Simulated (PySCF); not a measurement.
# OsCl₄+: ligand-field states

Aim: compute the ligand-field states of OsCl₄+.

Computed with PySCF 2.14.0 and routines of our own; the level stands in each step. Atoms count from 0.

## (1) The system as given

5 atoms, charge 1, states of the metal's open shell are computed; geometry from: model geometry, bond lengths from ionic radii.

## (2) Ligand-field states: state-averaged CASSCF

What the job is given:

```
{"job": {"kind": "lf", "basis": {"metal": "x2c-TZVPall", "ligand": "x2c-SVPall"}, "nevpt": true}, "charge": 1, "metal": "Os", "open_shell": "d3"}
Os     0.000000     0.000000     0.000000
Cl     1.249963     1.249963     1.249964
Cl    -1.249963    -1.249963     1.249964
Cl    -1.249963     1.249963    -1.249964
Cl     1.249963    -1.249963    -1.249964
```

With the program's defaults for keys left out, this is: state-averaged CASSCF of the metal d shell, SC-NEVPT2 on the averaged canonical orbitals, state-interaction spin-orbit coupling.

Run with:

```sh
$ OMP_NUM_THREADS=1 python lf_run.py task.json out
```

One launch serves the whole session: the jobs run in the order shown.

What it wrote:

```text
basis functions 153, electrons 143, active (3e, 5o)
stage 1: DIIS on the effective Fock matrix, level shift 0.30
cycle   1  E = -19094.7305938135  dE = -1.909e+04  max|g| = 8.291e-01
cycle   2  E = -19092.8654897154  dE =  1.865e+00  max|g| = 6.224e-01
cycle   3  E = -19093.3979280382  dE = -5.324e-01  max|g| = 8.816e-01
cycle   4  E = -19094.9452928117  dE = -1.547e+00  max|g| = 2.929e-01
cycle   5  E = -19094.9837501690  dE = -3.846e-02  max|g| = 2.438e-01
cycle   6  E = -19095.0376636947  dE = -5.391e-02  max|g| = 8.725e-02
cycle   7  E = -19095.0229784979  dE =  1.469e-02  max|g| = 1.603e-01
cycle   8  E = -19095.0223374729  dE =  6.410e-04  max|g| = 1.817e-01
cycle   9  E = -19095.0382753931  dE = -1.594e-02  max|g| = 1.293e-01
cycle  10  E = -19095.0493787741  dE = -1.110e-02  max|g| = 6.036e-02
cycle  11  E = -19095.0511241561  dE = -1.745e-03  max|g| = 3.920e-02
cycle  12  E = -19095.0518445144  dE = -7.204e-04  max|g| = 2.537e-02
cycle  13  E = -19095.0521143985  dE = -2.699e-04  max|g| = 1.758e-02
cycle  14  E = -19095.0522642040  dE = -1.498e-04  max|g| = 1.100e-02
cycle  15  E = -19095.0523120125  dE = -4.781e-05  max|g| = 7.768e-03
cycle  16  E = -19095.0523360581  dE = -2.405e-05  max|g| = 5.443e-03
cycle  17  E = -19095.0523482673  dE = -1.221e-05  max|g| = 3.738e-03
cycle  18  E = -19095.0523536451  dE = -5.378e-06  max|g| = 2.656e-03
cycle  19  E = -19095.0523565063  dE = -2.861e-06  max|g| = 1.833e-03
cycle  20  E = -19095.0523578525  dE = -1.346e-06  max|g| = 1.276e-03
cycle  21  E = -19095.0523584957  dE = -6.432e-07  max|g| = 8.912e-04
cycle  22  E = -19095.0523588062  dE = -3.106e-07  max|g| = 6.253e-04
cycle  23  E = -19095.0523589569  dE = -1.506e-07  max|g| = 4.420e-04
cycle  24  E = -19095.0523590328  dE = -7.598e-08  max|g| = 3.104e-04
cycle  25  E = -19095.0523590704  dE = -3.761e-08  max|g| = 2.178e-04
cycle  26  E = -19095.0523590890  dE = -1.853e-08  max|g| = 1.527e-04
cycle  27  E = -19095.0523590980  dE = -9.015e-09  max|g| = 1.076e-04
cycle  28  E = -19095.0523591025  dE = -4.471e-09  max|g| = 7.589e-05
cycle  29  E = -19095.0523591046  dE = -2.179e-09  max|g| = 5.392e-05
cycle  30  E = -19095.0523591057  dE = -1.102e-09  max|g| = 3.843e-05
cycle  31  E = -19095.0523591063  dE = -5.566e-10  max|g| = 2.744e-05
cycle  32  E = -19095.0523591066  dE = -2.910e-10  max|g| = 1.952e-05
cycle  33  E = -19095.0523591067  dE = -1.310e-10  max|g| = 1.382e-05
cycle  34  E = -19095.0523591068  dE = -8.367e-11  max|g| = 9.773e-06
converged average energy = -19095.0523591068

 mult deg   label        CASSCF/cm-1   NEVPT2/cm-1
   2   2   2E                  0.0           0.0
   4   3   4T1              4226.5        5261.1
   2   3   2T1             11943.6       11500.8
   2   3   2T2             13216.0       12584.8
   2   3   2T1             15927.0       13742.5
   4   3   4T2             17815.1       18032.3
   2   3   2T2             21247.2       18877.4
   4   3   4T1             23465.6       20981.0
   2   1   2A1             23676.4       22402.0
   2   2   2E              26255.6       23850.7
   2   3   2T1             27395.2       24894.6
   2   3   2T2             29379.2       25401.6
   2   1   2A2             31195.5       26572.1
   2   3   2T1             31590.3       27056.3
   2   3   2T2             31745.7       27448.4
   4   1   4A2             32992.6       31144.9
   2   2   2E              36971.7       32165.6
   2   3   2T1             41602.6       35923.7
   2   2   2E              47570.9       38393.8
   2   3   2T2             51459.6       41146.6

spin-orbit levels / cm-1
      0.00  x4  2E 0.70 4T1 0.22 2T2 0.03
   6807.13  x2  4T1 0.97
   7629.90  x4  4T1 0.81 2E 0.13 4T2 0.03
   8213.40  x4  4T1 0.82 2E 0.09 4T2 0.04
   8871.87  x2  4T1 0.93 2A1 0.03
  12944.16  x2  2T1 0.89 4T2 0.03
  13366.12  x4  2T1 0.37 2T2 0.37 4T2 0.08
  13807.10  x2  2T2 0.86 4T2 0.10
  13886.58  x4  2T1 0.48 2T2 0.18 4T2 0.13
  15076.19  x2  2T1 0.84 4T1 0.06 4T2 0.04
  15339.01  x4  2T1 0.62 2T2 0.14 4T1 0.13
  20799.05  x4  2T2 0.74 4T1 0.15
  20815.69  x2  2T2 0.67 4T1 0.26 2A2 0.04
  21477.71  x2  4T2 0.88 2T2 0.10
  21774.09  x4  4T2 0.88 4T1 0.06
  21858.81  x2  4T2 0.91 2T1 0.04
  22340.12  x4  4T2 0.64 2T2 0.20 4A2 0.06
  23551.18  x2  4T1 0.85 2T1 0.06
  24681.87  x4  4T1 0.77 2T1 0.12
  25088.46  x4  4T1 0.79 2T2 0.14
```

It took 44 s on 1 thread of Intel Xeon Platinum 8259CL at 2.50GHz, shared host; peak memory 0.43 GiB.

Warnings kept with the result: an active orbital is not mainly the metal shell.

An active orbital is only 55 % metal, under the run's own bar for a metal shell, so levels, ζ, ground spin and magnetism of this run may not be those of the metal's shell and are not read here.

## (3) Ligand-field states: state-averaged CASSCF (bond length × 0.92)

What the job is given:

```
{"job": {"kind": "lf", "basis": {"metal": "x2c-TZVPall", "ligand": "x2c-SVPall"}, "nevpt": true, "reuse": true}, "charge": 1, "metal": "Os", "open_shell": "d3"}
Os     0.000000     0.000000     0.000000
Cl     1.149966     1.149966     1.149967
Cl    -1.149966    -1.149966     1.149967
Cl    -1.149966     1.149966    -1.149967
Cl     1.149966    -1.149966    -1.149967
```

Level: state-averaged CASSCF of the metal d shell, SC-NEVPT2 on the averaged canonical orbitals, state-interaction spin-orbit coupling.

What it wrote:

```text
basis functions 153, electrons 143, active (3e, 5o)
start from the orbitals of the previous structure
stage 1: DIIS on the effective Fock matrix, level shift 0.30
cycle   1  E = -19089.4062860870  dE = -1.909e+04  max|g| = 6.005e+01
cycle   2  E = -19092.9001771122  dE = -3.494e+00  max|g| = 7.604e-01
cycle   3  E = -19093.9628275198  dE = -1.063e+00  max|g| = 6.889e-01
cycle   4  E = -19094.8827872713  dE = -9.200e-01  max|g| = 2.686e-01
cycle   5  E = -19094.9360438604  dE = -5.326e-02  max|g| = 1.246e-01
cycle   6  E = -19094.9456554008  dE = -9.612e-03  max|g| = 2.872e-02
cycle   7  E = -19094.9464221536  dE = -7.668e-04  max|g| = 8.836e-03
cycle   8  E = -19094.9465810163  dE = -1.589e-04  max|g| = 5.292e-03
cycle   9  E = -19094.9466256018  dE = -4.459e-05  max|g| = 2.759e-03
cycle  10  E = -19094.9466357002  dE = -1.010e-05  max|g| = 1.327e-03
cycle  11  E = -19094.9466376050  dE = -1.905e-06  max|g| = 8.923e-04
cycle  12  E = -19094.9466382831  dE = -6.781e-07  max|g| = 3.448e-04
cycle  13  E = -19094.9466384256  dE = -1.426e-07  max|g| = 1.347e-04
cycle  14  E = -19094.9466384577  dE = -3.209e-08  max|g| = 9.203e-05
cycle  15  E = -19094.9466384658  dE = -8.051e-09  max|g| = 5.392e-05
cycle  16  E = -19094.9466384679  dE = -2.117e-09  max|g| = 3.080e-05
cycle  17  E = -19094.9466384685  dE = -5.857e-10  max|g| = 1.713e-05
cycle  18  E = -19094.9466384687  dE = -1.673e-10  max|g| = 9.717e-06
converged average energy = -19094.9466384687

 mult deg   label        CASSCF/cm-1   NEVPT2/cm-1
   2   2   2E                  0.0           0.0
   4   3   4T1              7953.8        8500.3
   2   3   2T1             14814.5       14039.2
   2   3   2T2             16212.0       15124.8
   2   3   2T1             19417.3       16178.5
   2   3   2T2             23736.5       20653.6
   4   3   4T2             24487.1       23811.0
   4   3   4T1             29628.5       26349.9
   2   1   2A1             29775.0       27555.8
   2   2   2E              32078.7       28781.6
   2   3   2T1             33206.8       29966.2
   2   3   2T2             35108.3       30507.0
   2   1   2A2             36302.3       30962.6
   2   3   2T1             37822.3       31866.9
   2   3   2T2             38187.1       32434.4
   2   2   2E              42932.5       36639.9
   4   1   4A2             43387.8       39393.9
   2   3   2T1             50583.2       43522.3
   2   2   2E              55454.1       45918.0
   2   3   2T2             59256.2       48233.5

spin-orbit levels / cm-1
      0.00  x4  2E 0.84 4T1 0.11
   9537.88  x2  4T1 0.98
   9918.67  x4  4T1 0.90 2E 0.06
  10216.74  x4  4T1 0.90 2E 0.05
  10481.14  x2  4T1 0.96
  14993.01  x2  2T1 0.95
  15262.80  x4  2T1 0.89 2T2 0.04
  15946.04  x4  2T2 0.76 4T2 0.11 2T1 0.04
  16029.04  x2  2T2 0.93 4T2 0.04
  17034.96  x4  2T1 0.83 4T1 0.07 2T2 0.04
  17211.66  x2  2T1 0.92
  21720.41  x2  2T2 0.87 4T1 0.09
  22006.13  x4  2T2 0.90 4T1 0.04
  26069.93  x2  4T2 0.92 4T1 0.03
  26069.94  x2  4T2 0.92 4T1 0.03
  26092.80  x2  4T2 0.94 2T2 0.04
  26103.88  x2  4T2 0.95
  26400.08  x4  4T2 0.81 2T2 0.10 4A2 0.04
  27978.67  x2  4T1 0.87 2A1 0.06
  28702.87  x4  4T1 0.87 2T1 0.06
  28903.93  x4  4T1 0.90 2T2 0.04
```

Run time: 33 s. Hardware: 1 thread of Intel Xeon Platinum 8259CL at 2.50GHz, shared host; peak memory 0.44 GiB.

Warnings kept with the result: an active orbital is not mainly the metal shell.

An active orbital is only 48 % metal, under the run's own bar for a metal shell, so levels, ζ, ground spin and magnetism of this run may not be those of the metal's shell and are not read here.

## (4) Ligand-field states: state-averaged CASSCF (bond length × 0.96)

What the job is given:

```
{"job": {"kind": "lf", "basis": {"metal": "x2c-TZVPall", "ligand": "x2c-SVPall"}, "nevpt": true, "reuse": true}, "charge": 1, "metal": "Os", "open_shell": "d3"}
Os     0.000000     0.000000     0.000000
Cl     1.199965     1.199965     1.199965
Cl    -1.199965    -1.199965     1.199965
Cl    -1.199965     1.199965    -1.199965
Cl     1.199965    -1.199965    -1.199965
```

With the program's defaults for keys left out, this is: state-averaged CASSCF of the metal d shell, SC-NEVPT2 on the averaged canonical orbitals, state-interaction spin-orbit coupling.

What it wrote:

```text
basis functions 153, electrons 143, active (3e, 5o)
start from the orbitals of the previous structure
stage 1: DIIS on the effective Fock matrix, level shift 0.30
cycle   1  E = -19093.1394599523  dE = -1.909e+04  max|g| = 3.316e+01
cycle   2  E = -19094.9667940260  dE = -1.827e+00  max|g| = 2.816e-01
cycle   3  E = -19095.0155196814  dE = -4.873e-02  max|g| = 5.868e-02
cycle   4  E = -19095.0147173989  dE =  8.023e-04  max|g| = 8.326e-02
cycle   5  E = -19095.0217166607  dE = -6.999e-03  max|g| = 3.721e-02
cycle   6  E = -19095.0231841790  dE = -1.468e-03  max|g| = 7.357e-03
cycle   7  E = -19095.0232359148  dE = -5.174e-05  max|g| = 3.966e-03
cycle   8  E = -19095.0232575503  dE = -2.164e-05  max|g| = 2.249e-03
cycle   9  E = -19095.0232611587  dE = -3.608e-06  max|g| = 1.195e-03
cycle  10  E = -19095.0232620438  dE = -8.850e-07  max|g| = 5.997e-04
cycle  11  E = -19095.0232622794  dE = -2.356e-07  max|g| = 2.873e-04
cycle  12  E = -19095.0232623295  dE = -5.008e-08  max|g| = 1.334e-04
cycle  13  E = -19095.0232623389  dE = -9.404e-09  max|g| = 6.139e-05
cycle  14  E = -19095.0232623411  dE = -2.285e-09  max|g| = 2.747e-05
cycle  15  E = -19095.0232623417  dE = -5.712e-10  max|g| = 1.204e-05
cycle  16  E = -19095.0232623419  dE = -1.564e-10  max|g| = 5.285e-06
converged average energy = -19095.0232623419

 mult deg   label        CASSCF/cm-1   NEVPT2/cm-1
   2   2   2E                  0.0           0.0
   4   3   4T1              5984.5        6729.7
   2   3   2T1             13307.7       12652.2
   2   3   2T2             14618.1       13711.2
   2   3   2T1             17564.9       14841.6
   2   3   2T2             22483.0       19667.2
   4   3   4T2             20917.0       20635.8
   4   3   4T1             26330.0       23418.5
   2   1   2A1             26521.9       24732.7
   2   2   2E              28977.3       26088.8
   2   3   2T1             30105.7       27198.8
   2   3   2T2             32020.0       27698.6
   2   1   2A2             33594.7       28576.2
   2   3   2T1             34499.2       29238.2
   2   3   2T2             34728.6       29753.7
   2   2   2E              39880.7       34284.8
   4   1   4A2             37793.5       34892.9
   2   3   2T1             45741.5       39414.5
   2   2   2E              51092.7       41800.7
   2   3   2T2             55038.9       44411.8

spin-orbit levels / cm-1
      0.00  x4  2E 0.78 4T1 0.16
   7978.19  x2  4T1 0.97
   8570.85  x4  4T1 0.85 2E 0.10
   9052.76  x4  4T1 0.87 2E 0.06 4T2 0.03
   9551.48  x2  4T1 0.94
  13809.26  x2  2T1 0.92
  14218.87  x4  2T1 0.67 2T2 0.20
  14756.31  x2  2T2 0.90 4T2 0.07
  14766.18  x4  2T2 0.46 2T1 0.23 4T2 0.14
  16003.37  x2  2T1 0.88 4T1 0.04
  16073.69  x4  2T1 0.72 2T2 0.11 4T1 0.09
  21239.77  x2  2T2 0.79 4T1 0.16 2A2 0.03
  21294.38  x4  2T2 0.84 4T1 0.08
  23460.42  x2  4T2 0.92 2T2 0.07
  23646.67  x4  4T2 0.90 4T1 0.05
  23693.62  x2  4T2 0.93
  24047.00  x4  4T2 0.74 2T2 0.15 4A2 0.05
  25492.18  x2  4T1 0.88 2T1 0.04 2A1 0.03
  26413.72  x4  4T1 0.83 2T1 0.09
  26718.23  x4  4T1 0.87 2T2 0.08
```

Run time: 25 s. Hardware: 1 thread of Intel Xeon Platinum 8259CL at 2.50GHz, shared host; peak memory 0.44 GiB.

Warnings kept with the result: an active orbital is not mainly the metal shell.

An active orbital is only 52 % metal, under the run's own bar for a metal shell, so levels, ζ, ground spin and magnetism of this run may not be those of the metal's shell and are not read here.

[end of part 1 of 2]
